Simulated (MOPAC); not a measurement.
**CH4F2O2Sn (SMILES C[O][Sn]([OH])([F])[F]) at PM6-DH+**

What is the adiabatic ionisation energy of CH4F2O2Sn at PM6-DH+? 

The calculation is run with MOPAC 23.2.5.

3 further runs of the same task are left out: 1 that didn't finish, 2 set aside as unsound or not needed.

## (1) The system as given

The species is CH4F2O2Sn (10 atoms), meant as a singlet with charge 0. As SMILES, `C[O][Sn]([OH])([F])[F]`. All atoms were displaced at random from a relaxed shape. The run starts from this shape.

Bond lengths: C1–O2 1.406 Å, O2–Sn3 1.948 Å, Sn3–O4 1.916 Å, Sn3–F5 1.893 Å, Sn3–F6 1.862 Å, C1–H7 1.092 Å, C1–H8 1.092 Å, C1–H9 1.083 Å, O4–H10 0.982 Å. Some angles: C1–O2–Sn3 121.5°, O2–Sn3–O4 111.0°, O2–Sn3–F5 111.1°, O2–Sn3–F6 107.1°, O4–Sn3–F5 108.0°, O4–Sn3–F6 113.2°, F5–Sn3–F6 106.3°, O2–C1–H7 106.0°, O2–C1–H8 109.9°, O2–C1–H9 112.9°.

## (2) A structure relaxation at PM6-DH+

calc.mop

```
PM6-DH+ EF DISP CYCLES=300 PRECISE GNORM=0.02 GRADIENTS THREADS=1 AUX(PRECISION=6)
CH4F2O2Sn charge 0

C     -0.200961 +1    -1.748206 +1     0.212705 +1
O     -0.438317 +1    -0.579190 +1     0.956111 +1
Sn    -0.140856 +1     1.188376 +1     0.194520 +1
O      1.593737 +1     1.304830 +1    -0.609930 +1
F     -1.430352 +1     1.585178 +1    -1.133036 +1
F     -0.400859 +1     2.424522 +1     1.562222 +1
H     -0.362352 +1    -2.581030 +1     0.900765 +1
H     -0.936162 +1    -1.834978 +1    -0.589850 +1
H      0.802871 +1    -1.793422 +1    -0.192118 +1
H      1.602101 +1     1.982946 +1    -1.320274 +1
```

On the command line:

```bash
$ mopac calc.mop
```

calc.out:

```text
MOPAC v23.2.5
PM6-DH+ CALCULATION RESULTS
[...]
 *  GNORM      - EXIT WHEN GRADIENT NORM DROPS BELOW 0.020
[...]
           Empirical Formula: C H4 O2 Sn F2  =    10 atoms
      MOLECULAR POINT GROUP   :   C1
[...]
          *                 WARNING                   *
          *                                           *
[...]
          *              END OF WARNING               *
          *                                           *
[...]
 CYCLE:     1 TIME:   0.008 TIME LEFT:  2.00D  GRAD.:   108.228 HEAT: -208.6023
[...]
 CYCLE:   110 TIME:   0.008 TIME LEFT:  2.00D  GRAD.:     0.017 HEAT: -215.9802
[...]
     SCF FIELD WAS ACHIEVED
[...]
                              SUM =       -215.98023 KCAL/MOL = FINAL HEAT OF FORMATION
          TOTAL ENERGY            =      -1777.81242 EV
          ELECTRONIC ENERGY       =      -4720.09513 EV
          CORE-CORE REPULSION     =       2942.28271 EV
          COSMO AREA              =        135.89 SQUARE ANGSTROMS
          COSMO VOLUME            =        126.10 CUBIC ANGSTROMS
          GRADIENT NORM           =          0.01746          =       0.00552 PER ATOM
          IONIZATION POTENTIAL    =         11.307715 EV
          HOMO LUMO ENERGIES (EV) =        -11.308 -1.659
          NO. OF FILLED LEVELS    =         19
          MOLECULAR WEIGHT        =        204.7282         POINT GROUP:  C1
[...]
                             CARTESIAN COORDINATES
   1    C       -0.399601921    -1.761396678     0.153011383
   2    O       -0.223890781    -0.617432750     0.980021290
   3   Sn       -0.095217805     1.155298873     0.196429070
   4    O        1.560594256     1.511750319    -0.598248170
   5    F       -1.475158130     1.313640683    -1.192873388
   6    F       -0.380135527     2.555122596     1.538798519
   7    H       -0.440819051    -2.594512576     0.873362986
   8    H       -1.344292469    -1.701252604    -0.399745241
   9    H        0.457460586    -1.890632194    -0.517180498
  10    H        2.006864951     2.304234763    -0.752885188
           Empirical Formula: C H4 O2 Sn F2  =    10 atoms
[...]
              NET ATOMIC CHARGES AND DIPOLE CONTRIBUTIONS
  ATOM NO.   TYPE          CHARGE      No. of ELECS.   s-Pop       p-Pop
    1          C          -0.134962        4.1350     1.09193     3.04303
    2          O          -0.708416        6.7084     1.82690     4.88151
    3         Sn           2.048840        1.9512     0.84534     1.10582
    4          O          -0.861269        6.8613     1.71032     5.15095
    5          F          -0.570545        7.5705     1.97831     5.59223
    6          F          -0.553571        7.5536     1.97805     5.57552
    7          H           0.158467        0.8415     0.84153
    8          H           0.129904        0.8701     0.87010
    9          H           0.125053        0.8749     0.87495
   10          H           0.366500        0.6335     0.63350
 DIPOLE           X         Y         Z       TOTAL
 POINT-CHG.     1.315    -2.151    -1.069     2.738
 HYBRID         0.164     0.637     0.039     0.659
 SUM            1.479    -1.514    -1.030     2.354
[...]
 * JOB ENDED NORMALLY *
[...]
```

It took 0.56 s on 1 thread of Arm Neoverse N1, shared host.

Steps, from the record of the run:

| step | energy from the first frame kept (eV) | largest force (eV/Å) |
| --- | --- | --- |
| 0 | 0.0000 | 2.8849 |
| 5 | -0.2816 | 0.5800 |
| 10 | -0.3055 | 0.0670 |
| 15 | -0.3101 | 0.0486 |
| 20 | -0.3141 | 0.0449 |
| 25 | -0.3161 | 0.0867 |
| 30 | -0.3178 | 0.0255 |
| 35 | -0.3192 | 0.0502 |
| 40 | -0.3194 | 0.0047 |
| 45 | -0.3194 | 0.0036 |
| 50 | -0.3195 | 0.0017 |
| 55 | -0.3195 | 0.0018 |
| 60 | -0.3195 | 0.0085 |
| 65 | -0.3195 | 0.0270 |
| 70 | -0.3197 | 0.0098 |
| 75 | -0.3197 | 0.0026 |
| 80 | -0.3197 | 0.0032 |
| 85 | -0.3197 | 0.0535 |
| 90 | -0.3199 | 0.0186 |
| 95 | -0.3199 | 0.0043 |
| 100 | -0.3199 | 0.0022 |
| 105 | -0.3199 | 0.0022 |
| 109 | -0.3199 | 0.0004 |

After the run. Bond lengths: C1–O2 1.422 Å, O2–Sn3 1.942 Å, Sn3–O4 1.871 Å, Sn3–F5 1.965 Å, Sn3–F6 1.960 Å, C1–H7 1.102 Å, C1–H8 1.096 Å, C1–H9 1.096 Å, O4–H10 0.923 Å. Some angles: C1–O2–Sn3 120.5°, O2–Sn3–O4 113.8°, O2–Sn3–F5 108.2°, O2–Sn3–F6 111.5°, O4–Sn3–F5 107.8°, O4–Sn3–F6 106.5°, F5–Sn3–F6 108.9°, O2–C1–H7 103.4°, O2–C1–H8 110.8°, O2–C1–H9 110.7°.

## (3) The doublet cation: a structure relaxation at PM6-DH+

mol.mop

```
PM6-DH+ DISP GNORM=0.05 CHARGE=1 DOUBLET CYCLES=300 AUX(PRECISION=9) THREADS=1
CH4F2O2Sn

C -0.399602 1 -1.761397 1 0.153011 1
O -0.223891 1 -0.617433 1 0.980021 1
Sn -0.095218 1 1.155299 1 0.196429 1
O 1.560594 1 1.511750 1 -0.598248 1
F -1.475158 1 1.313641 1 -1.192873 1
F -0.380136 1 2.555123 1 1.538799 1
H -0.440819 1 -2.594513 1 0.873363 1
H -1.344292 1 -1.701253 1 -0.399745 1
H 0.457461 1 -1.890632 1 -0.517180 1
H 2.006865 1 2.304235 1 -0.752885 1
```

On the command line:

```bash
$ mopac mol.mop
```

mol.out, cut to the lines that bear on the results:

```text
MOPAC v23.2.5
PM6-DH+ CALCULATION RESULTS
[...]
 *  GNORM      - EXIT WHEN GRADIENT NORM DROPS BELOW 0.050
[...]
           Empirical Formula: C H4 O2 Sn F2  =    10 atoms
      MOLECULAR POINT GROUP   :   C1
[...]
 CYCLE:     1 TIME:   0.016 TIME LEFT:  2.00D  GRAD.:   169.864 HEAT:  29.99543
[...]
 CYCLE:   196 TIME:   0.008 TIME LEFT:  2.00D  GRAD.:     0.018 HEAT:  2.139594
[...]
     SCF FIELD WAS ACHIEVED
[...]
                              SUM =          2.13959 KCAL/MOL = FINAL HEAT OF FORMATION
          TOTAL ENERGY            =      -1768.35478 EV
          ELECTRONIC ENERGY       =      -4729.39575 EV
          CORE-CORE REPULSION     =       2961.04097 EV
          COSMO AREA              =        136.28 SQUARE ANGSTROMS
          COSMO VOLUME            =        127.72 CUBIC ANGSTROMS
          GRADIENT NORM           =          0.01831          =       0.00579 PER ATOM
          IONIZATION POTENTIAL    =         16.396331 EV
          ALPHA SOMO LUMO (EV)    =        -17.406 -6.706
          BETA  SOMO LUMO (EV)    =        -16.396 -7.714
          NO. OF ALPHA ELECTRONS  =         19
          NO. OF BETA  ELECTRONS  =         18
          MOLECULAR WEIGHT        =        204.7282         POINT GROUP:  Cs
[...]
                             CARTESIAN COORDINATES
[...]
              NET ATOMIC CHARGES AND DIPOLE CONTRIBUTIONS
  ATOM NO.   TYPE          CHARGE      No. of ELECS.   s-Pop       p-Pop
    1          C          -0.265987        4.2660     1.11490     3.15108
    2          O          -0.218777        6.2188     1.88552     4.33325
    3         Sn           2.111754        1.8882     0.82964     1.05861
    4          O          -0.849384        6.8494     1.56407     5.28532
    5          F          -0.474030        7.4740     1.97844     5.49559
    6          F          -0.474146        7.4741     1.97844     5.49570
    7          H           0.274727        0.7253     0.72527
    8          H           0.274368        0.7256     0.72563
    9          H           0.197802        0.8022     0.80220
   10          H           0.423673        0.5763     0.57633
 DIPOLE           X         Y         Z       TOTAL
 POINT-CHG.     0.614    -4.853     1.000     4.993
 HYBRID         0.763     0.396    -0.144     0.871
 SUM            1.377    -4.458     0.856     4.743
[...]
                    (S**2)  =    0.764696
[...]
 * JOB ENDED NORMALLY *
[...]
```

It took 1.4 s on 1 thread of Arm Neoverse N1, shared host.

Step by step:

| step | energy from the first frame kept (eV) | largest force (eV/Å) |
| --- | --- | --- |
| 0 | 0.0000 | 5.4056 |
| 8 | -0.9440 | 0.4028 |
| 16 | -1.0648 | 0.1065 |
| 24 | -1.0939 | 0.1333 |
| 32 | -1.1400 | 0.0885 |
| 40 | -1.1575 | 0.1374 |
| 48 | -1.1620 | 0.0399 |
| 56 | -1.1651 | 0.0143 |
| 64 | -1.1656 | 0.0116 |
| 72 | -1.1675 | 0.0275 |
| 80 | -1.1707 | 0.0912 |
| 88 | -1.1720 | 0.0806 |
| 96 | -1.1724 | 0.0312 |
| 104 | -1.1734 | 0.0242 |
| 112 | -1.1748 | 0.0200 |
| 120 | -1.1792 | 0.0788 |
| 128 | -1.1856 | 0.1161 |
| 136 | -1.1964 | 0.1807 |
| 144 | -1.2030 | 0.0742 |
| 152 | -1.2069 | 0.0483 |
| 160 | -1.2076 | 0.0809 |
| 168 | -1.2079 | 0.0057 |
| 176 | -1.2079 | 0.0025 |
| 184 | -1.2079 | 0.0048 |
| 192 | -1.2079 | 0.0092 |
| 195 | -1.2079 | 0.0005 |

After the run. Bond lengths: C1–O2 1.346 Å, O2–Sn3 2.263 Å, Sn3–O4 1.714 Å, Sn3–F5 1.940 Å, Sn3–F6 1.940 Å, C1–H7 1.141 Å, C1–H8 1.141 Å, C1–H9 1.098 Å, O4–H10 0.901 Å. Some angles: C1–O2–Sn3 119.2°, O2–Sn3–O4 108.4°, O2–Sn3–F5 92.0°, O2–Sn3–F6 92.1°, O4–Sn3–F5 119.6°, O4–Sn3–F6 119.6°, F5–Sn3–F6 115.5°, O2–C1–H7 107.0°, O2–C1–H8 107.1°, O2–C1–H9 118.7°.

## (4) What came out

At PM6-DH+:

```
                                                               quantity            value
                                run 1, PM6-DH+: total energy at the end     -65.33340 Eh
                                          run 1, PM6-DH+: dipole moment           2.35 D
                                            run 1, PM6-DH+: HOMO energy        -11.31 eV
                                            run 1, PM6-DH+: LUMO energy         -1.66 eV
                                          run 1, PM6-DH+: HOMO–LUMO gap          9.65 eV
                                      run 1, PM6-DH+: dispersion energy     -3.31 kJ/mol
                                      run 1, PM6-DH+: heat of formation  -216.0 kcal/mol
                                doublet cation: total energy at the end     -64.98584 Eh
                             doublet cation: HOMO energy (over α and β)        -16.40 eV
                             doublet cation: LUMO energy (over α and β)         -7.71 eV
                                      doublet cation: dispersion energy     -3.22 kJ/mol
                                      doublet cation: heat of formation     2.1 kcal/mol
                                                   doublet cation: ⟨S²⟩            0.765
adiabatic ionisation energy (to the doublet cation, no zero-point term)         9.459 eV
```

In words: The adiabatic ionisation energy (to the doublet cation, no zero-point term) is 9.46 eV (913 kJ/mol). The optimisation (run 1, PM6-DH+) took 109 steps and changed the energy by -0.320 eV. The optimisation (doublet cation) took 195 steps and changed the energy by -1.208 eV.
